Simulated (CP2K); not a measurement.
**SiH4O3 (SMILES O[SiH](O)O) at PM3**

What is the energy change on altering one bond length of SiH4O3 at PM3? 

Program for the calculation: CP2K 2026.2.

3 further runs of the same task are left out: 1 that didn't finish, 2 set aside as unsound or not needed. Runs told in other sessions of the task aren't counted.

## 1. Starting point

SiH4O3 has 8 atoms, charge 0, and is taken as a singlet. As SMILES, `O[SiH](O)O`. The shape is that of a PBE0-D4/def2-TZVP optimisation. This is one conformer, not always the lowest.

Bond lengths: O1–Si2 1.630 Å, Si2–O3 1.641 Å, Si2–O4 1.633 Å, O1–H5 0.959 Å, Si2–H6 1.476 Å, O3–H7 0.958 Å, O4–H8 0.958 Å. Angles: O1–Si2–O3 114.4°, O1–Si2–O4 109.0°, O3–Si2–O4 105.0°, O1–Si2–H6 104.5°, O3–Si2–H6 110.6°, O4–Si2–H6 113.5°, Si2–O1–H5 117.6°, Si2–O3–H7 117.9°, Si2–O4–H8 116.6°.

## 2. A single-point energy at PM3

run.inp

```
&global
 project run
 run_type ENERGY
 print_level MEDIUM
&end global

&force_eval
 method Quickstep
 &dft
  &qs
   method PM3
   eps_default 1.0E-10
   &se
    &coulomb
     cutoff [angstrom] 50
     rc_range [angstrom] 0
    &end coulomb
    &exchange
     cutoff [angstrom] 50
     rc_range [angstrom] 0
    &end exchange
   &end se
  &end qs
  &poisson
   periodic NONE
   poisson_solver ANALYTIC
  &end poisson
  &scf
   scf_guess ATOMIC
   eps_scf 1.0E-06
   max_scf 80
   added_mos 2
   &diagonalization
    algorithm STANDARD
   &end diagonalization
   &mixing
    method DIRECT_P_MIXING
    alpha 0.4
   &end mixing
  &end scf
  &print
   &moments
    periodic F
    reference COM
    max_moment 1
   &end moments
   &mo ON
    energies T
    occupation_numbers T
    ndigits 6
    &each
     qs_scf 0
    &end each
    add_last NUMERIC
   &end mo
   &hirshfeld OFF
   &end hirshfeld
  &end print
 &end dft
 &subsys
  &cell
   abc 13.1 13.4 12.8
   periodic NONE
  &end cell
  &coord
   O      0.057900     1.618800    -0.225000
   Si    -0.171600     0.082600     0.269200
   O      1.169300    -0.861100     0.196500
   O     -1.250800    -0.639700    -0.721300
   H      0.176800     1.769800    -1.164500
   H     -0.642800     0.209400     1.662000
   H      1.894900    -0.655000     0.786800
   H     -1.141700    -1.581700    -0.859700
  &end coord
  &topology
   &center_coordinates
   &end center_coordinates
  &end topology
 &end subsys
&end force_eval
```

Command:

```
$ OMP_NUM_THREADS=1 cp2k.psmp -i run.inp -o run.out
```

Output:

```text
CP2K| version string:                                       CP2K version 2026.2
[...]
 GLOBAL| Method name                                                        CP2K
[...]
 GLOBAL| Run type                                                         ENERGY
[...]
                             - Atoms:                                          8
[...]
                             - Spherical basis functions:                     20
[...]
 Number of electrons:                                                         26
[...]
     1 P_Mix/Diag. 0.40E+00    0.0     0.77644287       -32.1259591523 -3.21E+01
[...]
    17 DIIS/Diag.  0.22E-06    0.0     0.00000026       -37.4590009634 -5.03E-12
  *** SCF run converged in    17 steps ***
  Core-core repulsion energy [eV]:                           1560.66599002133216
  Core Hamiltonian energy [eV]:                             -1690.02707243795703
  Two-electron integral energy [eV]:                        -1779.90034336376925
  Electronic energy [eV]:                                   -2579.97724411984154
  Total energy [eV]:                                        -1019.31125409850949
  Atomic reference energy [eV]:                              1009.59394534569537
  Heat of formation [kcal/mol]:                              -224.08648104593038
[...]
 SE_DIPOLE| Moment [Debye]         -1.03080575       0.73162038      -0.36534732
 SE_DIPOLE| Derivative [a.u.]       0.00000000       0.00000000       0.00000000
 ENERGY| Total FORCE_EVAL ( QS ) energy [hartree]            -37.459000963411761
[...]
```

Run time: 0.16 s. Hardware: 1 thread of Arm Neoverse V2, shared host.

## 3. The distorted shape at the same level

run.inp

```
&GLOBAL
   PROJECT run
   RUN_TYPE ENERGY
   PRINT_LEVEL MEDIUM
&END GLOBAL

&FORCE_EVAL
   METHOD Quickstep
   &DFT
      CHARGE 0
      MULTIPLICITY 1
      &QS
         METHOD PM3
         EPS_DEFAULT 1.0E-10
         &SE
            &COULOMB
               CUTOFF [angstrom] 50
               RC_RANGE [angstrom] 0
            &END COULOMB
            &EXCHANGE
               CUTOFF [angstrom] 50
               RC_RANGE [angstrom] 0
            &END EXCHANGE
         &END SE
      &END QS
      &POISSON
         PERIODIC NONE
         POISSON_SOLVER ANALYTIC
      &END POISSON
      &SCF
         SCF_GUESS ATOMIC
         EPS_SCF 1.0E-06
         MAX_SCF 80
         ADDED_MOS 2
         &DIAGONALIZATION
            ALGORITHM STANDARD
         &END DIAGONALIZATION
         &MIXING
            METHOD DIRECT_P_MIXING
            ALPHA 0.4
         &END MIXING
      &END SCF
      &PRINT
         &MOMENTS
            PERIODIC F
            REFERENCE COM
            MAX_MOMENT 1
         &END MOMENTS
         &MO ON
            ENERGIES T
            OCCUPATION_NUMBERS T
            NDIGITS 6
            &EACH
               QS_SCF 0
            &END EACH
            ADD_LAST NUMERIC
         &END MO
         &HIRSHFELD OFF
         &END HIRSHFELD
      &END PRINT
   &END DFT
   &SUBSYS
      &CELL
         ABC [angstrom] 13.3 13.4 12.8
         PERIODIC NONE
      &END CELL
      &COORD
         O     -0.050942     1.587884    -0.313547
         Si    -0.280442     0.051684     0.180653
         O      1.060458    -0.892016     0.107953
         O     -1.359642    -0.670616    -0.809847
         H      0.067958     1.738884    -1.253047
         H     -0.751642     0.178484     1.573453
         H      1.894900    -0.655000     0.786800
         H     -1.250542    -1.612616    -0.948247
      &END COORD
      &TOPOLOGY
         &CENTER_COORDINATES
         &END CENTER_COORDINATES
      &END TOPOLOGY
   &END SUBSYS
&END FORCE_EVAL
```

Command:

```
$ OMP_NUM_THREADS=1 cp2k.psmp -i run.inp > run.out 2>&1
```

Output:

```text
CP2K| version string:                                       CP2K version 2026.2
[...]
 GLOBAL| Method name                                                        CP2K
[...]
 GLOBAL| Run type                                                         ENERGY
[...]
                             - Atoms:                                          8
[...]
                             - Spherical basis functions:                     20
[...]
 Number of electrons:                                                         26
[...]
     1 P_Mix/Diag. 0.40E+00    0.0     0.77640989       -32.1942931977 -3.22E+01
[...]
    17 DIIS/Diag.  0.33E-06    0.0     0.00000033       -37.4409412792 -5.18E-12
  *** SCF run converged in    17 steps ***
  Core-core repulsion energy [eV]:                           1551.83922857933658
  Core Hamiltonian energy [eV]:                             -1687.79115650319432
  Two-electron integral energy [eV]:                        -1765.73579434810699
  Electronic energy [eV]:                                   -2570.65905367724781
  Total energy [eV]:                                        -1018.81982509791135
  Atomic reference energy [eV]:                              1009.59394534569537
  Heat of formation [kcal/mol]:                              -212.75385817377230
[...]
 SE_DIPOLE| Moment [Debye]         -1.08535515       0.72026840      -0.41235108
 SE_DIPOLE| Derivative [a.u.]       0.00000000       0.00000000       0.00000000
 ENERGY| Total FORCE_EVAL ( QS ) energy [hartree]            -37.440941279156498
[...]
```

Wall time 0.16 s (1 thread of Arm Neoverse V2, shared host).

## 4. Outcome

Level: PM3.

```
                                                         quantity            value
                                        first shape: total energy     -37.45900 Eh
                                       first shape: dipole moment           1.32 D
                                         first shape: HOMO energy         -9.81 eV
                                         first shape: LUMO energy          1.65 eV
                                       first shape: HOMO–LUMO gap         11.46 eV
                                   first shape: heat of formation  -224.1 kcal/mol
                                    distorted shape: total energy     -37.44094 Eh
                                   distorted shape: dipole moment           1.37 D
                                     distorted shape: HOMO energy         -9.79 eV
                                     distorted shape: LUMO energy          1.64 eV
                                   distorted shape: HOMO–LUMO gap         11.43 eV
                               distorted shape: heat of formation  -212.8 kcal/mol
energy change with the O3–H7 bond stretched from 0.958 to 1.102 Å         0.491 eV
```

What this shows: With the O3–H7 bond stretched from 0.958 to 1.102 Å the energy rises by 0.49 eV (11.3 kcal/mol). The first shape isn't relaxed at this level, so the change isn't measured from a minimum.
